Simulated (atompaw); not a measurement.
**A PAW (atompaw) potential for thulium, from input to tests**

Do these settings give a usable potential? It is generated, then checked for scattering, ghosts and hardness.

The numbers are computed with atompaw 4.2.0.5 (LDA (PW92), scalar-relativistic, spin-unpolarised reference atom).

### 1 The design

The settings as typed:

```
element                 : thulium (Tm, Z = 69)
type                    : PAW
frozen core             : [Kr] 4d10
valence charge          : 23
reference configuration : 4f13 5s2 5p6 5d0 6s0 6p0 (charge +2)
partial waves           : 5s (bound): rc 2.15 bohr; 6s (bound, empty): rc 2.00 bohr; 5p (bound): rc 2.40 bohr; 6p (bound, empty): rc 2.20 bohr; 5d (bound, empty): rc 2.85 bohr; 5d channel at -0.25 Ry: rc 2.85 bohr; 4f (bound): rc 0.60 bohr; 4f channel at 3.05 Ry: rc 0.60 bohr
local potential         : troulliermartins scheme with l = 4 at 0 Ry, radius 2.05 bohr
core correction         : smooth core density matched at 1.75 bohr
augmentation charge     : sinc compensation charge, radius 2.50 bohr; PAW radius 2.85 bohr; waves and projectors: custom rrkj gramschmidtortho
```

An earlier all-electron run gives the scale for the radii.

All-electron outer shells of the reference configuration (LDA (PW92), scalar-relativistic, ld1.x):

```csv
shell,level (eV),outermost node (bohr),outermost maximum (bohr)
4p,-340.18,0.26,0.49
4d,-185.99,0.24,0.50
5s,-68.29,0.59,1.10
5p,-41.72,0.64,1.26
4f,-17.88,–,0.50
6s,-15.07,1.47,2.87
5d,-13.62,0.72,1.87
6p,-10.22,1.77,3.59
```

### 2 Generating the potential

File Tm.input:

```
Tm 69
LDA-PW scalarrelativistic loggrid 2001 logderivrange -7 5 301
6 6 5 4 0 0
6 0 0
6 1 0
5 2 0
4 3 13
0 0 0
c
c
c
c
v
v
c
c
c
v
v
c
c
v
v
3
2.85 2.50 2.05 1.75
n
n
y
-0.25
n
y
3.05
n
custom rrkj gramschmidtortho sinc
4 0 troulliermartins
2.15
2.00
2.40
2.20
2.85
2.85
0.60
0.60
PWSCFOUT
UPFDX 0.0125d0 UPFXMIN -7.d0 UPFZMESH 69.d0
END
```

Run with:

```console
atompaw < Tm.input > Tm.log
```

The output, the file Tm (summary file):

```text
 Completed calculations for Tm (AE)

 Exchange-correlation type: LDA, Perdew-Wang correlation

 Radial integration grid is logarithmic 
 r0 =   9.8597753E-05 h =   6.8032450E-03   n =      2001 rmax =   8.0000000E+01

 Scalar relativistic calculation

 AEatom converged in  40 iterations
   nz     =  69.00
   delta  =       2.334055872112E-15

 All Electron Orbital energies:         
  n  l      occupancy      energy
  1  0      2.0000000E+00 -4.3550704E+03
  2  0      2.0000000E+00 -7.3573719E+02
  3  0      2.0000000E+00 -1.6613407E+02
  4  0      2.0000000E+00 -3.3537839E+01
  5  0      2.0000000E+00 -5.0192573E+00
  6  0      0.0000000E+00 -1.1076742E+00
  2  1      6.0000000E+00 -6.4997711E+02
  3  1      6.0000000E+00 -1.4016886E+02
  4  1      6.0000000E+00 -2.5002684E+01
  5  1      6.0000000E+00 -3.0664917E+00
  6  1      0.0000000E+00 -7.5096334E-01
  3  2      1.0000000E+01 -1.0805802E+02
  4  2      1.0000000E+01 -1.3669681E+01
  5  2      0.0000000E+00 -1.0008323E+00
  4  3      1.3000000E+01 -1.3138934E+00

 Total energy
   Total                    :   -27116.65807778465023

 ---
 Completed calculations for Tm (SC)

 Exchange-correlation type: LDA, Perdew-Wang correlation

 Radial integration grid is logarithmic 
 r0 =   9.8597753E-05 h =   6.8032450E-03   n =      2001 rmax =   8.0000000E+01

 Scalar relativistic calculation

 SCatom converged in   3 iterations
   nz     =  69.00
   delta  =       4.892370260944E-17

 Valence Electron Orbital energies:         
  n  l      occupancy      energy
   5  0      2.0000000E+00 -5.0192573E+00
   6  0      0.0000000E+00 -1.1076742E+00
   5  1      6.0000000E+00 -3.0664917E+00
   6  1      0.0000000E+00 -7.5096334E-01
   5  2      0.0000000E+00 -1.0008323E+00
   4  3      1.3000000E+01 -1.3138934E+00

 Total energy
   Total                    :   -27116.65807777901500
   Valence                  :     -928.47572716603088

 PAW parameters: 
       lmax =            3
         rc =    2.8530918666870617     
        irc =         1511
   rc_shape =    2.5071254268842398     
    rc_vloc =    2.0582048420225547     
    rc_core =    1.7600661936180886     
   Vloc: Norm-conserving Troullier-Martins with l= 4;e=   0.0000E+00
   Projector type: RRKJ pseudization + Gram-Schmidt ortho.
   Sinc^2 compensation charge shape zeroed at   2.5071E+00

 Number of basis functions     8
 No.   n  nodes  l      Energy         Cp coeff         Occ
  1    5    4    0   -0.5019257E+01  0.1000000E+01  0.2000000E+01
  2    6    5    0   -0.1107674E+01 -0.5807999E-01  0.0000000E+00
  3    5    3    1   -0.3066492E+01  0.1000000E+01  0.6000000E+01
  4    6    4    1   -0.7509633E+00 -0.6717850E+00  0.0000000E+00
  5    5    2    2   -0.1000832E+01  0.1000000E+01  0.0000000E+00
  6  999    3    2   -0.2500000E+00 -0.1948163E+00  0.0000000E+00
  7    4    0    3   -0.1313893E+01  0.1000000E+01  0.1300000E+02
  8  999    1    3    0.3050000E+01  0.1721812E-01  0.0000000E+00

 Eigenvalues of overlap operator (in the basis of projectors):
    1        2.42650043E-02
    2        1.89417138E-01
    3        2.28205466E-01
    4        4.46996677E-01
    5        7.89613954E-01
    6        5.05577517E+00
    7        6.01759749E+00
    8        1.12467204E+03

 Orbital leakage outside PAW augmentation regions
   orb  is_core?  %out_of_sphere
   1 0    T           0.00
   2 0    T           0.00
   3 0    T           0.00
   4 0    T           0.00
   5 0    F           0.23
   6 0    F          61.88
   2 1    T           0.00
   3 1    T           0.00
   4 1    T           0.00
   5 1    F           1.65
   6 1    F          83.54
   3 2    T          -0.00
   4 2    T           0.00
   5 2    F          27.51
   4 3    F           0.55

 Summary of PAW energies
   Total valence energy     :   -928.47859204078304
   Smooth energy            :    279.96094853646196
   One center               :  -1208.43954057724500
   Smooth kinetic           :    481.53994303621192
   Vloc energy              :   -186.31931971173918
   Smooth exch-corr         :    -35.13301249752151
   One-center xc            :   -517.62206202384630
```

Run time: 56 s. Hardware: 1 thread, shared host.

Partial waves on a coarse radial grid (AE all-electron, PS pseudo):

| r (bohr) | 6p AE | 6p PS |
| --- | --- | --- |
| 0.110 | 0.0588 | 0.0180 |
| 0.219 | 0.0562 | 0.0687 |
| 0.329 | -0.1213 | 0.1458 |
| 0.438 | -0.1636 | 0.2374 |
| 0.548 | -0.0833 | 0.3325 |
| 0.658 | 0.0398 | 0.4175 |
| 0.767 | 0.1522 | 0.4811 |
| 0.877 | 0.2341 | 0.5169 |
| 0.987 | 0.2797 | 0.5209 |
| 1.096 | 0.2926 | 0.4940 |
| 1.206 | 0.2789 | 0.4401 |
| 1.315 | 0.2453 | 0.3672 |
| 1.425 | 0.1970 | 0.2818 |
| 1.535 | 0.1389 | 0.1920 |
| 1.644 | 0.0759 | 0.1047 |
| 1.754 | 0.0095 | 0.0222 |
| 1.863 | -0.0566 | -0.0525 |
| 1.973 | -0.1219 | -0.1212 |
| 2.083 | -0.1844 | -0.1844 |
| 2.192 | -0.2426 | -0.2426 |
| 2.302 | -0.2969 | -0.2969 |
| 2.412 | -0.3464 | -0.3464 |
| 2.521 | -0.3905 | -0.3905 |
| 2.631 | -0.4297 | -0.4297 |
| 2.740 | -0.4635 | -0.4635 |
| 2.850 | -0.4926 | -0.4926 |

### 3 Does it scatter like the atom?

Taken from the files of the generation run. The phase is arctan(r·u′/u) with u = r·R, unwrapped, with energies in Ry. A pole is an energy at which the radial function vanishes at the test radius. The pseudo phase is shifted by a multiple of π to meet the all-electron one at the reference energy. Levels narrower than the energy grid can be missing from the poles. The last column is the largest difference on the grid between −1 and +1 Ry.

| channel | radius (bohr) | reference (Ry) | poles AE | poles PS | window around the reference with phases within 0.05 rad (Ry) | largest difference near zero (rad) |
| --- | --- | --- | --- | --- | --- | --- |
| s | 2.85 | -1.11 | -4.98, 1.28 | -4.98, 1.14, 3.90 | below 2.0 | 0.010 |
| p | 2.85 | -0.75 | -2.94, 2.72 | -2.94, 2.76 | the whole range | 0.002 |
| d | 2.85 | -1.00 | -0.30 | -0.30 | below 1.5 | 0.009 |
| f | 2.85 | -1.31 | -1.28, 2.66 | -1.28, 2.66 | the whole range | 0.002 |

Phases (rad) along the scan:

| E (Ry) | s AE | s PS | f AE | f PS |
| --- | --- | --- | --- | --- |
| -7.00 | 1.413 | 1.413 | 1.436 | 1.436 |
| -6.52 | 1.404 | 1.404 | 1.431 | 1.431 |
| -6.04 | 1.391 | 1.391 | 1.426 | 1.426 |
| -5.56 | 1.370 | 1.370 | 1.419 | 1.419 |
| -5.08 | 1.017 | 1.017 | 1.412 | 1.412 |
| -4.60 | -1.750 | -1.750 | 1.404 | 1.404 |
| -4.12 | -1.783 | -1.783 | 1.394 | 1.394 |
| -3.64 | -1.812 | -1.813 | 1.382 | 1.382 |
| -3.16 | -1.850 | -1.851 | 1.367 | 1.367 |
| -2.68 | -1.906 | -1.906 | 1.348 | 1.348 |
| -2.20 | -2.001 | -2.001 | 1.322 | 1.322 |
| -1.72 | -2.200 | -2.201 | 1.276 | 1.276 |
| -1.24 | -2.784 | -2.784 | -1.746 | -1.746 |
| -0.76 | -3.898 | -3.899 | -1.923 | -1.923 |
| -0.28 | -4.377 | -4.380 | -2.056 | -2.056 |
| 0.20 | -4.552 | -4.557 | -2.361 | -2.361 |
| 0.68 | -4.642 | -4.650 | -3.296 | -3.298 |
| 1.16 | -4.701 | -4.715 | -4.203 | -4.204 |
| 1.64 | -4.745 | -4.773 | -4.498 | -4.498 |
| 2.12 | -4.785 | -4.850 | -4.626 | -4.627 |
| 2.60 | -4.826 | -5.079 | -4.705 | -4.705 |
| 3.08 | -4.875 | -7.459 | -4.766 | -4.766 |
| 3.56 | -4.944 | -7.791 | -4.826 | -4.826 |
| 4.04 | -5.062 | -7.873 | -4.902 | -4.902 |
| 4.52 | -5.339 | -7.924 | -5.032 | -5.034 |
| 5.00 | -6.238 | -7.970 | -5.385 | -5.400 |

### 4 Cutoff and ghost test in a Bessel basis

This step uses the generator's waves and projectors in a separate script. Basis: spherical Bessel functions vanishing at 20 bohr, q² up to the cutoff; potential fixed at the reference.

All-electron valence levels (Ry): 5s -5.0193, 6s -1.1077, 5p -3.0665, 6p -0.7510, 5d -1.0008, 4f -1.3139. The lowest levels of each channel (Ry) by cutoff; the last column sums, over occupied levels, occupation times the distance from the level at 400 Ry. A positive value at high cutoff is not a bound level.

| cutoff (Ry) | s #1 | s #2 | p #1 | p #2 | d #1 | f #1 | Σ f·Δε (mRy) |
| --- | --- | --- | --- | --- | --- | --- | --- |
| 8 | -4.9992 | -1.0604 | -3.0242 | -0.6973 | -0.9857 | -0.2817 | 13655.8 |
| 15 | -5.0188 | -1.0970 | -3.0662 | -0.7298 | -1.0006 | -0.2832 | 13344.7 |
| 25 | -5.0192 | -1.1073 | -3.0665 | -0.7502 | -1.0008 | -0.2840 | 13331.8 |
| 40 | -5.0193 | -1.1076 | -3.0665 | -0.7509 | -1.0008 | -0.2846 | 13323.4 |
| 55 | -5.0193 | -1.1077 | -3.0665 | -0.7509 | -1.0009 | -0.2852 | 13315.6 |
| 90 | -5.0193 | -1.1077 | -3.0665 | -0.7509 | -1.0009 | -0.2866 | 13297.2 |
| 120 | -5.0193 | -1.1077 | -3.0665 | -0.7509 | -1.0009 | -0.2885 | 13272.7 |
| 180 | -5.0193 | -1.1077 | -3.0665 | -0.7509 | -1.0009 | -0.3207 | 12854.7 |
| 260 | -5.0193 | -1.1077 | -3.0665 | -0.7509 | -1.0009 | -1.0922 | 2824.4 |
| 400 | -5.0193 | -1.1077 | -3.0665 | -0.7509 | -1.0009 | -1.3095 | 0.0 |

The sum stays within 10 mRy only somewhere over 300 Ry and within 1 mRy only somewhere over 300 Ry. The sum leaves out empty levels, which can need more. Ghost test: no level below the all-electron spectrum of its channel (s, p, d, f tested).

### 5 Outcome

| quantity | value |
| --- | --- |
| cutoffs for 10 and 1 mRy, occupied levels | over 300 Ry and over 300 Ry |
| bound ghosts | none found |
| largest phase difference near zero energy, channels read | 0.010 rad |
| lowest eigenvalue of the overlap (Bessel basis) | 0.106 (p) |
| share of valence orbitals outside the PAW sphere | 5s 0 %, 6s 62 %, 5p 2 %, 6p 84 %, 5d 28 %, 4f 1 % |
| UPF file | written |

In words: By its cutoff, over 300 Ry for the looser tolerance, it is very hard. The slowest occupied level is 4f: taken alone it needs over 300 Ry to come within 1 mRy, against 15 Ry for 5p. No bound ghost shows below the valence levels. Near zero energy the phases of the channels with partial waves agree within 0.010 rad. These are tests on the free atom; a crystal test is still owed.
